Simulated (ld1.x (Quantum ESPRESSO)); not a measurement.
**Pseudopotential generation for strontium: TM, PBE**

Task: generate the file, and judge it by its errors in other configurations, its logarithmic derivatives, its ghosts and its cutoff.

The numbers are computed with ld1.x (Quantum ESPRESSO) 7.5 (PBE, scalar-relativistic, spin-unpolarised reference atom).

### 1 The atom and the settings

The settings as typed:

| Quantity | Value |
| --- | --- |
| element | strontium (Sr, Z = 38) |
| type | norm-conserving Troullier–Martins (Kleinman–Bylander form) |
| frozen core | [Ar] 3d10 4s2 |
| valence charge | 8 |
| reference configuration | 4p6 4d0 5s2 5p0 |
| partial waves | 5s (bound): rc 4.10 bohr; 4p (bound): rc 2.50 bohr; 4f channel at 0.1 Ry: rc 3.40 bohr; 4d (bound, empty): rc 3.75 bohr |
| local potential | the d channel |
| core correction | Bessel-smoothed model core inside 1.95 bohr |

The outer shells as boxes (Hund's rule for the drawing; the calculation is spin-unpolarised):

```
[Ar] core
3d [↑↓][↑↓][↑↓][↑↓][↑↓]
4s [↑↓]
4p [↑↓][↑↓][↑↓]
4d [  ][  ][  ][  ][  ]
5s [↑↓]
5p [  ][  ][  ]
```

### 2 Generation

The input, Sr.in:

```
 &input
   title='Sr', zed=38., rel=1, dft='PBE', iswitch=3,
   config='[Kr] 4d0 4f-2 5s2 5p0',
   nld=4, rlderiv=4.45, eminld=-4.0, emaxld=5.0, deld=0.02
 /
 &inputp
   pseudotype=2, tm=.true., lloc=2,
   nlcc=.true., new_core_ps=.true., rcore=1.95,
   file_pseudopw='Sr.UPF', file_wfcaegen='ae.wfc', file_wfcncgen='nc.wfc', file_beta='beta', file_chi='chi'
 /
4
5S  1  0   2.00   0.00  4.10  4.10  0.0
4P  2  1   6.00   0.00  2.50  2.50  0.0
4F  4  3  -2.00   0.10  3.40  3.40  0.0
4D  3  2   0.00   0.00  3.75  3.75  0.0
 &test
   configts(1)='4p6 4d0 5s2 5p0'
 /
```

Run with:

```bash
ld1.x < Sr.in > Sr.out
```

Output in Sr.out (without the banner and most projector matrices):

```text
     Program LD1 v.7.5
     --------------------------- All-electron run ----------------------------

     Sr
     scalar relativistic calculation

     atomic number is 38.00
     dft =PBE   lsd =0 sic =0 latt =0  beta=0.20 tr2=1.0E-14
     Exchange-correlation= PBE
                           (   1   4   3   4   0   0   0)
     mesh =1221 r(mesh) = 100.72700 a.u. xmin = -7.00 dx = 0.01250
     1 Ry =  13.60569312 eV, c = 137.03599908

     n l     nl                  e(Ry)          e(Ha)          e(eV)
     1 0     1S 1( 2.00)     -1171.3786      -585.6893    -15937.4181
     2 0     2S 1( 2.00)      -158.6122       -79.3061     -2158.0285
     2 1     2P 1( 6.00)      -140.9331       -70.4665     -1917.4921
     3 0     3S 1( 2.00)       -24.5324       -12.2662      -333.7798
     3 1     3P 1( 6.00)       -18.8270        -9.4135      -256.1538
     4 0     4S 1( 2.00)        -3.0061        -1.5030       -40.9001
     4 1     4P 1( 6.00)        -1.6774        -0.8387       -22.8219
     3 2     3D 1(10.00)        -9.4090        -4.7045      -128.0157
     4 2     4D 1( 0.00)        -0.0942        -0.0471        -1.2814
     5 0     5S 1( 2.00)        -0.2592        -0.1296        -3.5260
     5 1     5P 1( 0.00)        -0.0944        -0.0472        -1.2843

     final scf error:  6.2E-15 reached in  32 iterations

     Etot =   -6358.990249 Ry,   -3179.495124 Ha,  -86518.469900 eV

     Ekin =    6521.055645 Ry,    3260.527822 Ha,   88723.481941 eV
     Encl =  -15314.343636 Ry,   -7657.171818 Ha, -208362.259894 eV
     Eh   =    2644.142363 Ry,    1322.071181 Ha,   35975.389561 eV
     Exc  =    -209.844620 Ry,    -104.922310 Ha,   -2855.081508 eV

     normalization and overlap integrals

     s(1S/1S) =  1.000000  <r> =   0.0392  <r2> =    0.0021  r(max) =   0.0257
     s(2S/2S) =  1.000000  <r> =   0.1725  <r2> =    0.0351  r(max) =   0.1459
     s(2P/2P) =  1.000000  <r> =   0.1504  <r2> =    0.0277  r(max) =   0.1165
     s(3S/3S) =  1.000000  <r> =   0.4920  <r2> =    0.2779  r(max) =   0.4382
     s(3P/3P) =  1.000000  <r> =   0.4985  <r2> =    0.2901  r(max) =   0.4328
     s(4S/4S) =  1.000000  <r> =   1.3570  <r2> =    2.0936  r(max) =   1.1911
     s(4P/4P) =  1.000000  <r> =   1.5674  <r2> =    2.8342  r(max) =   1.3330
     s(3D/3D) =  1.000000  <r> =   0.4983  <r2> =    0.3028  r(max) =   0.3772
     s(4D/4D) =  1.000000  <r> =   3.5366  <r2> =   16.3130  r(max) =   2.1168
     s(5S/5S) =  1.000000  <r> =   4.3329  <r2> =   21.4037  r(max) =   3.7151
     s(5P/5P) =  1.000000  <r> =   5.9219  <r2> =   40.4549  r(max) =   4.8303

     ------------------------ End of All-electron run ------------------------

     --------------------- Generating NC pseudopotential ---------------------

      Generating local pot.: lloc=2, matching radius rcloc =   3.7500

      Computing core charge for nlcc:

       r > 1.96 : true rho core
      Core charge pseudized with two Bessel functions
      Integrated core pseudo-charge :   2.85

      Wfc   5S  rcut= 4.106  Using Troullier-Martins method

      Wfc   4P  rcut= 2.490  Using Troullier-Martins method

      Wfc   4F  rcut= 3.362  Using Troullier-Martins method

     ------------------- End of pseudopotential generation -------------------

     [... the all-electron block is printed once more ...]


     Computing logarithmic derivative in   4.45347
     Computing logarithmic derivative in   4.45347
     Computing the partial wave expansion
     R is outside the sphere for l=    0 j= 0.00
     R is outside the sphere for l=    1 j= 0.00
       no projector for channel:   2
     R is outside the sphere for l=    3 j= 0.00

     ---------------------- Testing the pseudopotential ----------------------

     Sr
     scalar relativistic calculation

     atomic number is 38.00   valence charge is  8.00
     dft =PBE   lsd =0 sic =0 latt =0  beta=0.20 tr2=1.0E-14
     mesh =1221 r(mesh) = 100.72700 xmin = -7.00 dx = 0.01250

     n l     nl             e AE (Ry)        e PS (Ry)    De AE-PS (Ry)
     2 1     4P   1( 6.00)       -1.67738       -1.67738        0.00000
     3 2     4D   1( 0.00)       -0.09418       -0.09418       -0.00000
     1 0     5S   1( 2.00)       -0.25916       -0.25916        0.00000
     3 1     5P   1( 0.00)       -0.09440       -0.09537        0.00097

     eps = 4.8E-16  iter =  6

     Etot =   -6358.990249 Ry,   -3179.495124 Ha,  -86518.469900 eV
     Etotps =   -39.803232 Ry,     -19.901616 Ha,    -541.550563 eV

     Ekin =      14.260044 Ry,       7.130022 Ha,     194.017783 eV
     Encl =     -71.479393 Ry,     -35.739697 Ha,    -972.526690 eV
     Ehrt =      27.872346 Ry,      13.936173 Ha,     379.222583 eV
     Ecxc =      -9.657122 Ry,      -4.828561 Ha,    -131.391835 eV
     (Ecc =      -2.485593 Ry,      -1.242796 Ha,     -33.818213 eV)
     Epseu=      -0.799107 Ry,      -0.399553 Ha,     -10.872404 eV

     ---------------------- End of pseudopotential test ----------------------
```

Wall time 3.2 s (1 thread, shared host). (Generation and the later configuration tests together.)

Partial waves on a coarse radial grid (AE all-electron, PS pseudo):

```csv
r (bohr),4p AE,4p PS
0.205,-0.1012,0.0533
0.410,-0.4167,0.1994
0.615,0.0053,0.4007
0.820,0.4722,0.6058
1.025,0.7637,0.7666
1.230,0.8832,0.8526
1.435,0.8831,0.8595
1.640,0.8145,0.8040
1.845,0.7150,0.7120
2.050,0.6075,0.6070
2.255,0.5049,0.5049
2.460,0.4132,0.4132
2.665,0.3344,0.3344
2.870,0.2684,0.2684
3.075,0.2143,0.2143
3.280,0.1704,0.1704
3.485,0.1351,0.1351
3.690,0.1068,0.1068
3.895,0.0842,0.0842
4.100,0.0663,0.0663
4.305,0.0521,0.0521
4.510,0.0408,0.0408
4.715,0.0319,0.0319
4.920,0.0249,0.0249
5.125,0.0194,0.0194
5.330,0.0151,0.0151
```

### 3 Configuration tests

The input, Sr.test.in:

```
 &input
   title='Sr', zed=38., rel=1, dft='PBE', iswitch=2,
   config='[Kr] 4d0 4f-2 5s2 5p0'
 /
 &test
   file_pseudo='Sr.UPF', nconf=8,
   configts(1)='4p6 4d0 5s2 5p0',
   configts(2)='4p6 4d0 5s1 5p0',
   configts(3)='4p6 4d0 5s0 5p0',
   configts(4)='4p6 4d0 5s1.5 5p0',
   configts(5)='4p6 4d0.5 5s1.5 5p0',
   configts(6)='4p6 4d0 5s0 5p2',
   configts(7)='4p6 4d0 5s1 5p1',
   configts(8)='4p6 4d1 5s0 5p0'
 /
```

Run with:

```bash
ld1.x < Sr.test.in > Sr.test.out
```

Sr.test.out, the pseudopotential blocks, each with the warnings that came before it:

```text
     ---------------------- Testing the pseudopotential ----------------------

     Sr
     scalar relativistic calculation

     atomic number is 38.00   valence charge is  8.00
     dft =PBE   lsd =0 sic =0 latt =0  beta=0.20 tr2=1.0E-14
     mesh =1221 r(mesh) = 100.72700 xmin = -7.00 dx = 0.01250

     n l     nl             e AE (Ry)        e PS (Ry)    De AE-PS (Ry)
     2 1     4P   1( 6.00)       -1.67738       -1.67738        0.00000
     3 2     4D   1( 0.00)       -0.09418       -0.09418       -0.00000
     1 0     5S   1( 2.00)       -0.25916       -0.25916        0.00000
     3 1     5P   1( 0.00)       -0.09440       -0.09537        0.00097

     eps = 6.2E-15  iter =  4

     Etot =   -6358.990249 Ry,   -3179.495124 Ha,  -86518.469900 eV
     Etotps =   -39.803231 Ry,     -19.901616 Ha,    -541.550553 eV

     Ekin =      14.260045 Ry,       7.130023 Ha,     194.017799 eV
     Encl =     -71.479394 Ry,     -35.739697 Ha,    -972.526700 eV
     Ehrt =      27.872346 Ry,      13.936173 Ha,     379.222589 eV
     Ecxc =      -9.657122 Ry,      -4.828561 Ha,    -131.391836 eV
     (Ecc =      -2.485593 Ry,      -1.242796 Ha,     -33.818213 eV)
     Epseu=      -0.799107 Ry,      -0.399553 Ha,     -10.872404 eV

     ---------------------- End of pseudopotential test ----------------------

     ---------------------- Testing the pseudopotential ----------------------

     Sr
     [...]
     n l     nl             e AE (Ry)        e PS (Ry)    De AE-PS (Ry)
     2 1     4P   1( 6.00)       -2.13981       -2.13766       -0.00215
     3 2     4D   1( 0.00)       -0.49904       -0.49839       -0.00065
     1 0     5S   1( 1.00)       -0.61357       -0.61390        0.00033
     3 1     5P   1( 0.00)       -0.39857       -0.40300        0.00443

     eps = 4.2E-15  iter = 11

     Etot =   -6358.557701 Ry,   -3179.278851 Ha,  -86512.584789 eV
     Etotps =   -39.370494 Ry,     -19.685247 Ha,    -535.662862 eV
     dEtot_ae =       0.432548 Ry
     dEtot_ps =       0.432737 Ry,   Delta E=      -0.000190 Ry

     [...]
     ---------------------- End of pseudopotential test ----------------------

     Warning: n=2, l=1 expected 0 nodes, found 1
     ---------------------- Testing the pseudopotential ----------------------

     Sr
     [...]
     n l     nl             e AE (Ry)        e PS (Ry)    De AE-PS (Ry)
     2 1     4P   1( 6.00)       -2.68392       -2.67503       -0.00889  !
     3 2     4D   1( 0.00)       -0.97686       -0.97222       -0.00465
     1 0     5S   1( 0.00)       -0.99935       -1.00027        0.00092
     3 1     5P   1( 0.00)       -0.72096       -0.73550        0.01453  !

     eps = 4.2E-17  iter =  7

     Etot =   -6357.748724 Ry,   -3178.874362 Ha,  -86501.578090 eV
     Etotps =   -38.560966 Ry,     -19.280483 Ha,    -524.648669 eV
     dEtot_ae =       1.241525 Ry
     dEtot_ps =       1.242266 Ry,   Delta E=      -0.000740 Ry

     [...]
     ---------------------- End of pseudopotential test ----------------------

     ---------------------- Testing the pseudopotential ----------------------

     Sr
     [...]
     n l     nl             e AE (Ry)        e PS (Ry)    De AE-PS (Ry)
     2 1     4P   1( 6.00)       -1.89714       -1.89649       -0.00064
     3 2     4D   1( 0.00)       -0.28596       -0.28586       -0.00010
     1 0     5S   1( 1.50)       -0.43071       -0.43087        0.00016
     3 1     5P   1( 0.00)       -0.24050       -0.24281        0.00231

     eps = 2.0E-15  iter = 11

     Etot =   -6358.818329 Ry,   -3179.409165 Ha,  -86516.130813 eV
     Etotps =   -39.631266 Ry,     -19.815633 Ha,    -539.210839 eV
     dEtot_ae =       0.171920 Ry
     dEtot_ps =       0.171966 Ry,   Delta E=      -0.000046 Ry

     [...]
     ---------------------- End of pseudopotential test ----------------------

     ---------------------- Testing the pseudopotential ----------------------

     Sr
     [...]
     n l     nl             e AE (Ry)        e PS (Ry)    De AE-PS (Ry)
     2 1     4P   1( 6.00)       -1.63769       -1.63642       -0.00127
     3 2     4D   1( 0.50)       -0.07617       -0.07627        0.00009
     1 0     5S   1( 1.50)       -0.24765       -0.24762       -0.00003
     3 1     5P   1( 0.00)       -0.09002       -0.09034        0.00033

     eps = 4.9E-15  iter =  9

     Etot =   -6358.906033 Ry,   -3179.453017 Ha,  -86517.324087 eV
     Etotps =   -39.718997 Ry,     -19.859498 Ha,    -540.404480 eV
     dEtot_ae =       0.084216 Ry
     dEtot_ps =       0.084235 Ry,   Delta E=      -0.000019 Ry

     [...]
     ---------------------- End of pseudopotential test ----------------------

     ---------------------- Testing the pseudopotential ----------------------

     Sr
     [...]
     n l     nl             e AE (Ry)        e PS (Ry)    De AE-PS (Ry)
     2 1     4P   1( 6.00)       -1.86001       -1.83647       -0.02354  !
     3 2     4D   1( 0.00)       -0.21958       -0.21029       -0.00929  !
     1 0     5S   1( 0.00)       -0.34784       -0.34414       -0.00370
     3 1     5P   1( 2.00)       -0.16686       -0.16569       -0.00118

     eps = 5.7E-15  iter = 14

     Etot =   -6358.644305 Ry,   -3179.322153 Ha,  -86513.763094 eV
     Etotps =   -39.460623 Ry,     -19.730312 Ha,    -536.889130 eV
     dEtot_ae =       0.345944 Ry
     dEtot_ps =       0.342608 Ry,   Delta E=       0.003336 Ry

     [...]
     ---------------------- End of pseudopotential test ----------------------

     ---------------------- Testing the pseudopotential ----------------------

     Sr
     [...]
     n l     nl             e AE (Ry)        e PS (Ry)    De AE-PS (Ry)
     2 1     4P   1( 6.00)       -1.77262       -1.76190       -0.01072  !
     3 2     4D   1( 0.00)       -0.15954       -0.15553       -0.00401
     1 0     5S   1( 1.00)       -0.30726       -0.30549       -0.00177
     3 1     5P   1( 1.00)       -0.13417       -0.13404       -0.00013

     eps = 7.2E-15  iter = 15

     Etot =   -6358.821266 Ry,   -3179.410633 Ha,  -86516.170764 eV
     Etotps =   -39.635539 Ry,     -19.817770 Ha,    -539.268982 eV
     dEtot_ae =       0.168983 Ry
     dEtot_ps =       0.167692 Ry,   Delta E=       0.001291 Ry

     [...]
     ---------------------- End of pseudopotential test ----------------------

     ---------------------- Testing the pseudopotential ----------------------

     Sr
     [...]
     n l     nl             e AE (Ry)        e PS (Ry)    De AE-PS (Ry)
     2 1     4P   1( 6.00)       -1.99911       -1.99695       -0.00215
     3 2     4D   1( 1.00)       -0.40920       -0.41114        0.00194
     1 0     5S   1( 0.00)       -0.55275       -0.55435        0.00160
     3 1     5P   1( 0.00)       -0.35334       -0.35557        0.00223

     eps = 6.3E-15  iter =  9

     Etot =   -6358.428050 Ry,   -3179.214025 Ha,  -86510.820794 eV
     Etotps =   -39.240533 Ry,     -19.620267 Ha,    -533.894651 eV
     dEtot_ae =       0.562199 Ry
     dEtot_ps =       0.562698 Ry,   Delta E=      -0.000500 Ry

     [...]
     ---------------------- End of pseudopotential test ----------------------
```

The tests as a table, with energies relative to 4p6 4d0 5s2 5p0. A star marks tests that logged a warning.

```csv
valence configuration,charge,ΔE all-electron (eV),error AE − PS (meV)
4p6 4d0 5s1 5p0,+1,5.885,-2.6
4p6 4d0 5s0 5p0 *,+2,16.892,-10
4p6 4d0 5s1.5 5p0,+0.5,2.339,-0.6
4p6 4d0.5 5s1.5 5p0,0,1.146,-0.3
4p6 4d0 5s0 5p2,0,4.707,+45
4p6 4d0 5s1 5p1,0,2.299,+18
4p6 4d1 5s0 5p0,+1,7.649,-6.8
```

### 4 Scattering by logarithmic derivatives

Taken from the files of the generation run. The phase is arctan(r·u′/u) with u = r·R, unwrapped, with energies in Ry. A pole is an energy at which the radial function vanishes at the test radius. The pseudo phase is shifted by a multiple of π to meet the all-electron one at the reference energy. Levels narrower than the energy grid can be missing from the poles. The last column is the largest difference on the grid between −1 and +1 Ry.

| channel | radius (bohr) | reference (Ry) | poles AE | poles PS | window around the reference with phases within 0.05 rad (Ry) | largest difference near zero (rad) |
| --- | --- | --- | --- | --- | --- | --- |
| s | 4.45 | -0.26 | -3.01, 0.28, 3.11 | -1.07, 0.29, 2.71 | -1.0 to 1.2 | 0.004 |
| p | 4.45 | -1.68 | -1.66, 0.81, 3.78 | -1.66, 0.70, 3.21 | below 0.0 | 0.055 |
| d | 4.45 | -0.09 | 0.08, 1.91 | 0.08, 2.13 | below 0.5 | 0.409 |
| f | 4.45 | 0.10 | 1.38, 3.40 | 1.38, 3.57 | below 2.1 | 0.001 |

Phases (rad) along the scan:

```csv
E (Ry),d AE,d PS,f AE,f PS
-4.00,1.458,1.458,1.462,1.462
-3.52,1.450,1.450,1.456,1.456
-3.04,1.440,1.440,1.448,1.448
-2.56,1.428,1.428,1.438,1.438
-2.08,1.412,1.412,1.425,1.425
-1.60,1.389,1.389,1.408,1.408
-1.12,1.350,1.350,1.383,1.383
-0.64,1.263,1.264,1.343,1.343
-0.16,0.224,0.227,1.261,1.261
0.32,-1.813,-1.795,0.983,0.983
0.80,-3.082,-2.673,-0.976,-0.975
1.28,-4.504,-4.418,-1.528,-1.527
1.76,-4.681,-4.639,-1.729,-1.722
2.24,-4.774,-4.730,-2.955,-2.646
2.72,-4.891,-4.808,-4.540,-4.500
3.20,-5.463,-4.955,-4.679,-4.656
3.68,-7.541,-6.292,-4.755,-4.726
4.16,-7.747,-7.631,-4.850,-4.787
4.64,-7.816,-7.769,-5.275,-4.887
```

### 5 Cutoff and ghost test in a Bessel basis

A separate test, outside the generator: the pseudo-atom's Hamiltonian at the reference potential is diagonalised in spherical Bessel functions j_l(qr) that vanish at 20 bohr, with q² up to the cutoff.

All-electron valence levels (Ry): 5s -0.2592, 4p -1.6774, 5p -0.0944, 4d -0.0942. The lowest levels of each channel (Ry) by cutoff; the last column sums, over occupied levels, occupation times the distance from the level at 400 Ry. A positive value at high cutoff is not a bound level.

```csv
cutoff (Ry),s #1,s #2,p #1,p #2,f #1,d #1,Σ f·Δε (mRy)
8,-0.9905,-0.2591,-1.5756,-0.0806,0.0906,-0.0750,610.9
10,-1.0495,-0.2591,-1.6349,-0.0874,0.0906,-0.0880,255.0
12,-1.0617,-0.2591,-1.6629,-0.0921,0.0906,-0.0928,86.6
15,-1.0626,-0.2591,-1.6757,-0.0949,0.0906,-0.0940,10.0
18,-1.0628,-0.2592,-1.6770,-0.0953,0.0906,-0.0942,2.0
21,-1.0630,-0.2592,-1.6772,-0.0953,0.0906,-0.0942,1.2
25,-1.0630,-0.2592,-1.6772,-0.0953,0.0906,-0.0942,1.0
30,-1.0631,-0.2592,-1.6773,-0.0953,0.0906,-0.0942,0.4
35,-1.0631,-0.2592,-1.6774,-0.0953,0.0906,-0.0942,0.1
400,-1.0631,-0.2592,-1.6774,-0.0953,0.0906,-0.0942,0.0
```

The sum stays within 10 mRy from 15 Ry and within 1 mRy from 25 Ry. The sum leaves out empty levels, which can need more. Ghost test: ghost state, bound below the all-electron valence or empty levels of the same l: s at -14.5 eV.

### 6 What came out

| quantity | value |
| --- | --- |
| cutoffs for 10 and 1 mRy, occupied levels | 15 Ry and 25 Ry |
| bound ghosts | s at -14.46 eV |
| largest test error (AE − PS) | +45 meV, for 4p6 4d0 5s0 5p2 |
| largest phase difference near zero energy, channels read | 0.409 rad |

What this shows: It has a bound ghost (s), a state that the atom doesn't have, and that rules the file out. By total energies transferability is fair: the largest error is 45 meV on 4.7 eV, for 4p6 4d0 5s0 5p2. It counts as soft on the atom at that tolerance, with 15 Ry needed at the looser tolerance. The slowest occupied level is 4p: taken alone it needs 18 Ry to come within 1 mRy, against 6 Ry or less for 5s. Of the channels read, d scatters worst near zero energy, by up to 0.41 rad.
